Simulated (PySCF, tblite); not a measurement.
# C₄H₄NO₂−: tautomers, part 3 of 3

tblite 0.8.0 and PySCF 2.14.0. Atoms count from 0. The steps go on from the part before.

### 21 Tautomers: CAM-B3LYP/6-31G*

This step combines the energies above: geometries from PBE0-D3(BJ)/ma-def2-SVP, zero-point and thermal terms from PBE0-D3(BJ)/ma-def2-SVP.

The job: settings as JSON, then the geometry in Å.

```
{"job": {"kind": "ta", "tautomers": ["CC(C#N)=C([O-])O"], "geom": {"xc": "PBE0", "basis": "ma-def2-SVP", "d3": "d3bj", "grid": 1}, "hess": 1, "level": {"xc": "CAM-B3LYP", "basis": "6-31G*", "scf": {"guess": "atom"}, "solvents": ["toluene"]}}, "charge": -1, "multiplicity": 1}
C     -1.217465    -0.261771    -0.270988
C      0.073793     0.331813     0.284921
C      0.601695     1.352569    -0.604126
N      1.000226     2.171326    -1.325732
C      1.179374    -0.802305     0.555638
O      1.854763    -0.612845     1.577425
O      1.193303    -1.714381    -0.283317
H     -0.986050    -0.838733    -1.177387
H     -1.968750     0.510813    -0.503262
H     -1.644165    -0.960621     0.464184
H     -0.099836     0.820871     1.256870
```

Output (the driver's rows laid out field by field):

```text
tautomers, CAM-B3LYP/6-31G* // PBE0-D3(BJ)/ma-def2-SVP

row 1
  formula                 C4H4NO2
  charge                  -1
  multiplicity            1
  smiles                  C[C@H](C#N)C(=O)[O-]
  kept                    yes
  pieces                  1
  point_group             C1
  electronic              0.0
  enthalpy                0.0
  free_energy             0.0
  solution                toluene 0.0
  share_gas               1.0
  share_solution          toluene 1.0

row 2
  formula                 C4H4NO2
  charge                  -1
  multiplicity            1
  smiles                  C/C(C#N)=C(\[O-])O
  kept                    yes
  pieces                  1
  point_group             C1
  electronic              34.59
  enthalpy                35.06
  free_energy             35.54
  solution                toluene 39.59
  share_gas               5.938e-07
  share_solution          toluene 1.159e-07
```

Run time: 35 s. Hardware: 1 thread of Arm Neoverse N1, shared host; peak memory 0.62 GiB.

Energies above the first form (kJ/mol, gas phase, 298 K for the thermal columns):

| no. | tautomer | electronic | enthalpy | free energy |
| --- | --- | --- | --- | --- |
| form 0 | C[C@H](C#N)C(=O)[O-] | 0.0 | 0.0 | 0.0 |
| form 1 | C/C(C#N)=C(\[O-])O | 34.6 | 35.1 | 35.5 |

Free energies in a continuum (kJ/mol, same sign): toluene: form 0 0.0, form 1 39.6.

Shares at 298 K in the gas phase: 0: 100 %, 1: 0 %.

### 22 Single point (C4H4NO2−): wB97X-D3(BJ)/pcseg-1

Geometry: PBE0-D3(BJ)/ma-def2-SVP.

Settings changed since step 21:

```diff
@@ -1,2 +1,2 @@
-{"job": {"kind": "ta", "tautomers": ["CC(C#N)=C([O-])O"], "geom": {"xc": "PBE0", "basis": "ma-def2-SVP", "d3": "d3bj", "grid": 1}, "hess": 1, "level": {"xc": "CAM-B3LYP", "basis": "6-31G*", "scf": {"guess": "atom"}, "solvents": ["toluene"]}}, "charge": -1, "multiplicity": 1}
+{"job": {"kind": "sp", "xc": "wB97X", "basis": "pcseg-1", "d3": "d3bj", "grid": 2}, "charge": -1, "multiplicity": 1}
 C     -1.217465    -0.261771    -0.270988
```

The program printed:

```text
coarse grid: 10064 points
cycle   1  E = -359.8133271025  dE =  1.108e+00  |g| = 1.131e+00  |ddm| = 3.441e+00
cycle   2  E = -359.6702694725  dE =  1.431e-01  |g| = 1.492e+00  |ddm| = 2.154e+00
cycle   3  E = -360.0722850242  dE = -4.020e-01  |g| = 1.217e-01  |ddm| = 1.164e+00
cycle   4  E = -360.0744629774  dE = -2.178e-03  |g| = 7.793e-02  |ddm| = 1.441e-01
cycle   5  E = -360.0757410936  dE = -1.278e-03  |g| = 1.336e-02  |ddm| = 6.711e-02
cycle   6  E = -360.0757907752  dE = -4.968e-05  |g| = 3.697e-03  |ddm| = 1.967e-02
cycle   7  E = -360.0757959886  dE = -5.213e-06  |g| = 8.972e-04  |ddm| = 7.077e-03
final grid: 99728 points
cycle   8  E = -360.1367284692  dE = -1.860e-05  |g| = 5.725e-03  |ddm| = 1.772e-02
cycle   9  E = -360.1367273846  dE =  1.085e-06  |g| = 6.528e-03  |ddm| = 9.354e-03
cycle  10  E = -360.1367348211  dE = -7.437e-06  |g| = 4.256e-04  |ddm| = 4.543e-03
cycle  11  E = -360.1367348490  dE = -2.788e-08  |g| = 3.117e-04  |ddm| = 5.921e-04
cycle  12  E = -360.1367348693  dE = -2.033e-08  |g| = 8.572e-05  |ddm| = 3.176e-04
cycle  13  E = -360.1367348711  dE = -1.810e-09  |g| = 1.387e-05  |ddm| = 9.595e-05
converged SCF energy = -360.1367348711
```

Wall time 7.5 s (1 thread of Arm Neoverse N1, shared host); peak memory 0.57 GiB.

### 23 Single point (C4H4NO2−): wB97X-D3(BJ)/pcseg-1 in 1,4-dioxane

Geometry: PBE0-D3(BJ)/ma-def2-SVP.

Settings changed since step 22:

```diff
@@ -1,2 +1,2 @@
-{"job": {"kind": "sp", "xc": "wB97X", "basis": "pcseg-1", "d3": "d3bj", "grid": 2}, "charge": -1, "multiplicity": 1}
+{"job": {"kind": "sp", "xc": "wB97X", "basis": "pcseg-1", "d3": "d3bj", "grid": 2, "solvent": "1,4-dioxane"}, "charge": -1, "multiplicity": 1}
 C     -1.217465    -0.261771    -0.270988
```

The program printed:

```text
final grid: 99728 points
cycle   1  E = -360.1885422201  dE = -6.427e-04  |g| = 1.552e-02  |ddm| = 1.387e-01
cycle   2  E = -360.1885757404  dE = -3.352e-05  |g| = 1.422e-02  |ddm| = 3.312e-02
cycle   3  E = -360.1886141484  dE = -3.841e-05  |g| = 3.561e-03  |ddm| = 1.334e-02
cycle   4  E = -360.1886176446  dE = -3.496e-06  |g| = 1.446e-03  |ddm| = 7.157e-03
cycle   5  E = -360.1886182527  dE = -6.081e-07  |g| = 4.954e-04  |ddm| = 3.015e-03
cycle   6  E = -360.1886183195  dE = -6.679e-08  |g| = 1.088e-04  |ddm| = 9.496e-04
cycle   7  E = -360.1886183248  dE = -5.339e-09  |g| = 3.336e-05  |ddm| = 2.853e-04
converged SCF energy = -360.1886183248
```

Wall time 7.1 s (1 thread of Arm Neoverse N1, shared host); peak memory 0.62 GiB.

### 24 Single point (C4H4NO2−, C/C(C#N)=C(\[O-])O): wB97X-D3(BJ)/pcseg-1

Geometry: PBE0-D3(BJ)/ma-def2-SVP.

The job: settings as JSON, then the geometry in Å.

```
{"job": {"kind": "sp", "xc": "wB97X", "basis": "pcseg-1", "d3": "d3bj", "grid": 2}, "charge": -1, "multiplicity": 1}
C     -1.121517    -1.037795     0.033713
C      0.160157    -0.252941    -0.018329
C      1.374316    -0.947768    -0.116146
N      2.350039    -1.595211    -0.199109
C      0.113069     1.153227     0.026506
O     -0.894390     1.873981     0.114558
O      1.337719     1.788184    -0.037364
H     -1.194456    -1.690830     0.924605
H     -1.262346    -1.687609    -0.850843
H     -1.961047    -0.327498     0.068435
H      1.096650     2.721839    -0.000119
```

The program printed:

```text
coarse grid: 10064 points
cycle   1  E = -359.8654591958  dE =  1.172e+00  |g| = 9.740e-01  |ddm| = 3.619e+00
cycle   2  E = -359.7776069530  dE =  8.785e-02  |g| = 1.246e+00  |ddm| = 2.171e+00
cycle   3  E = -360.0590640526  dE = -2.815e-01  |g| = 1.388e-01  |ddm| = 1.232e+00
cycle   4  E = -360.0626833665  dE = -3.619e-03  |g| = 6.157e-02  |ddm| = 1.619e-01
cycle   5  E = -360.0634533664  dE = -7.700e-04  |g| = 1.452e-02  |ddm| = 6.608e-02
cycle   6  E = -360.0635039998  dE = -5.063e-05  |g| = 5.982e-03  |ddm| = 2.231e-02
cycle   7  E = -360.0635134445  dE = -9.445e-06  |g| = 2.337e-03  |ddm| = 8.692e-03
final grid: 99728 points
cycle   8  E = -360.1234619701  dE = -2.042e-05  |g| = 6.567e-03  |ddm| = 2.211e-02
cycle   9  E = -360.1234593686  dE =  2.602e-06  |g| = 7.972e-03  |ddm| = 1.192e-02
cycle  10  E = -360.1234705810  dE = -1.121e-05  |g| = 5.547e-04  |ddm| = 6.607e-03
cycle  11  E = -360.1234706554  dE = -7.445e-08  |g| = 3.218e-04  |ddm| = 7.994e-04
cycle  12  E = -360.1234706919  dE = -3.647e-08  |g| = 7.022e-05  |ddm| = 6.032e-04
cycle  13  E = -360.1234706956  dE = -3.705e-09  |g| = 3.554e-05  |ddm| = 1.955e-04
converged SCF energy = -360.1234706956
```

It took 7.1 s on 1 thread of Arm Neoverse N1, shared host; peak memory 0.57 GiB.

### 25 Single point (C4H4NO2−, C/C(C#N)=C(\[O-])O): wB97X-D3(BJ)/pcseg-1 in 1,4-dioxane

Geometry: PBE0-D3(BJ)/ma-def2-SVP.

Settings changed since step 24:

```diff
@@ -1,2 +1,2 @@
-{"job": {"kind": "sp", "xc": "wB97X", "basis": "pcseg-1", "d3": "d3bj", "grid": 2}, "charge": -1, "multiplicity": 1}
+{"job": {"kind": "sp", "xc": "wB97X", "basis": "pcseg-1", "d3": "d3bj", "grid": 2, "solvent": "1,4-dioxane"}, "charge": -1, "multiplicity": 1}
 C     -1.121517    -1.037795     0.033713
```

The program printed:

```text
final grid: 99728 points
cycle   1  E = -360.1732913203  dE = -4.180e-04  |g| = 1.350e-02  |ddm| = 1.111e-01
cycle   2  E = -360.1733135245  dE = -2.220e-05  |g| = 1.257e-02  |ddm| = 3.389e-02
cycle   3  E = -360.1733456321  dE = -3.211e-05  |g| = 3.612e-03  |ddm| = 1.236e-02
cycle   4  E = -360.1733492423  dE = -3.610e-06  |g| = 8.942e-04  |ddm| = 7.224e-03
cycle   5  E = -360.1733496763  dE = -4.340e-07  |g| = 2.588e-04  |ddm| = 3.615e-03
cycle   6  E = -360.1733497010  dE = -2.464e-08  |g| = 7.146e-05  |ddm| = 6.921e-04
cycle   7  E = -360.1733497043  dE = -3.344e-09  |g| = 4.147e-05  |ddm| = 2.576e-04
converged SCF energy = -360.1733497043
```

Run time: 6.8 s. Hardware: 1 thread of Arm Neoverse N1, shared host; peak memory 0.63 GiB.

### 26 Tautomers: wB97X-D3(BJ)/pcseg-1

This step combines the energies above: geometries from PBE0-D3(BJ)/ma-def2-SVP, zero-point and thermal terms from PBE0-D3(BJ)/ma-def2-SVP.

The job: settings as JSON, then the geometry in Å.

```
{"job": {"kind": "ta", "tautomers": ["CC(C#N)=C([O-])O"], "geom": {"xc": "PBE0", "basis": "ma-def2-SVP", "d3": "d3bj", "grid": 1}, "hess": 1, "level": {"xc": "wB97X", "basis": "pcseg-1", "d3": "d3bj", "solvents": ["1,4-dioxane"]}}, "charge": -1, "multiplicity": 1}
C     -1.217465    -0.261771    -0.270988
C      0.073793     0.331813     0.284921
C      0.601695     1.352569    -0.604126
N      1.000226     2.171326    -1.325732
C      1.179374    -0.802305     0.555638
O      1.854763    -0.612845     1.577425
O      1.193303    -1.714381    -0.283317
H     -0.986050    -0.838733    -1.177387
H     -1.968750     0.510813    -0.503262
H     -1.644165    -0.960621     0.464184
H     -0.099836     0.820871     1.256870
```

Output (the driver's rows laid out field by field):

```text
tautomers, wB97X-D3(BJ)/pcseg-1 // PBE0-D3(BJ)/ma-def2-SVP

row 1
  formula                 C4H4NO2
  charge                  -1
  multiplicity            1
  smiles                  C[C@H](C#N)C(=O)[O-]
  kept                    yes
  pieces                  1
  point_group             C1
  electronic              0.0
  enthalpy                0.0
  free_energy             0.0
  solution                1,4-dioxane 0.0
  share_gas               1.0
  share_solution          1,4-dioxane 1.0

row 2
  formula                 C4H4NO2
  charge                  -1
  multiplicity            1
  smiles                  C/C(C#N)=C(\[O-])O
  kept                    yes
  pieces                  1
  point_group             C1
  electronic              34.83
  enthalpy                35.3
  free_energy             35.78
  solution                1,4-dioxane 41.04
  share_gas               5.39e-07
  share_solution          1,4-dioxane 6.458e-08
```

Run time: 29 s. Hardware: 1 thread of Arm Neoverse N1, shared host; peak memory 0.63 GiB.

Energies above the first form (kJ/mol, gas phase, 298 K for the thermal columns):

| no. | tautomer | electronic | enthalpy | free energy |
| --- | --- | --- | --- | --- |
| form 0 | C[C@H](C#N)C(=O)[O-] | 0.0 | 0.0 | 0.0 |
| form 1 | C/C(C#N)=C(\[O-])O | 34.8 | 35.3 | 35.8 |

Free energies in a continuum (kJ/mol, same sign): 1,4-dioxane: form 0 0.0, form 1 41.0.

Shares at 298 K in the gas phase: 0: 100 %, 1: 0 %.

### 27 Results

What follows sums up all 3 parts.

| quantity | value |
| --- | --- |
| strongest single infrared mode (GFN2-xTB) | 1882 cm⁻¹, 694 km/mol |
| zero-point energy (GFN2-xTB) | 46.7 kcal/mol |
| point group | C1 |
| rotational constants (main isotopes) | 3.85, 2.16, 1.75 GHz |
| ΔH above the first form, form 0 (wB97X-D3(BJ)/ma-def2-SVP) | 0.0 kJ/mol |
| ΔH above the first form, form 1 (wB97X-D3(BJ)/ma-def2-SVP) | 33.6 kJ/mol |
| ΔH above the first form, form 0 (CAM-B3LYP/6-31G*) | 0.0 kJ/mol |
| ΔH above the first form, form 1 (CAM-B3LYP/6-31G*) | 35.1 kJ/mol |
| ΔH above the first form, form 0 (wB97X-D3(BJ)/pcseg-1) | 0.0 kJ/mol |
| ΔH above the first form, form 1 (wB97X-D3(BJ)/pcseg-1) | 35.3 kJ/mol |

**Reading.** No mode is imaginary among the 27: a minimum at this level. The strongest single mode, at 1882 cm⁻¹, moves mainly C4. Unscaled tight-binding wavenumbers are off by several per cent, some by more. Its intensities can rank the bands wrongly. Relaxing lowered the energy by 0.082 eV in 4 steps; the close pair that moved most is C1–C4, from 1.669 to 1.607 Å (PBE0/ma-def2-SVP). At wB97X-D3(BJ)/ma-def2-SVP the ΔH above the first form runs from 0.0 kJ/mol (form 0) to 33.6 kJ/mol (form 1). At CAM-B3LYP/6-31G* the ΔH above the first form runs from 0.0 kJ/mol (form 0) to 35.1 kJ/mol (form 1). At wB97X-D3(BJ)/pcseg-1 the ΔH above the first form runs from 0.0 kJ/mol (form 0) to 35.3 kJ/mol (form 1).
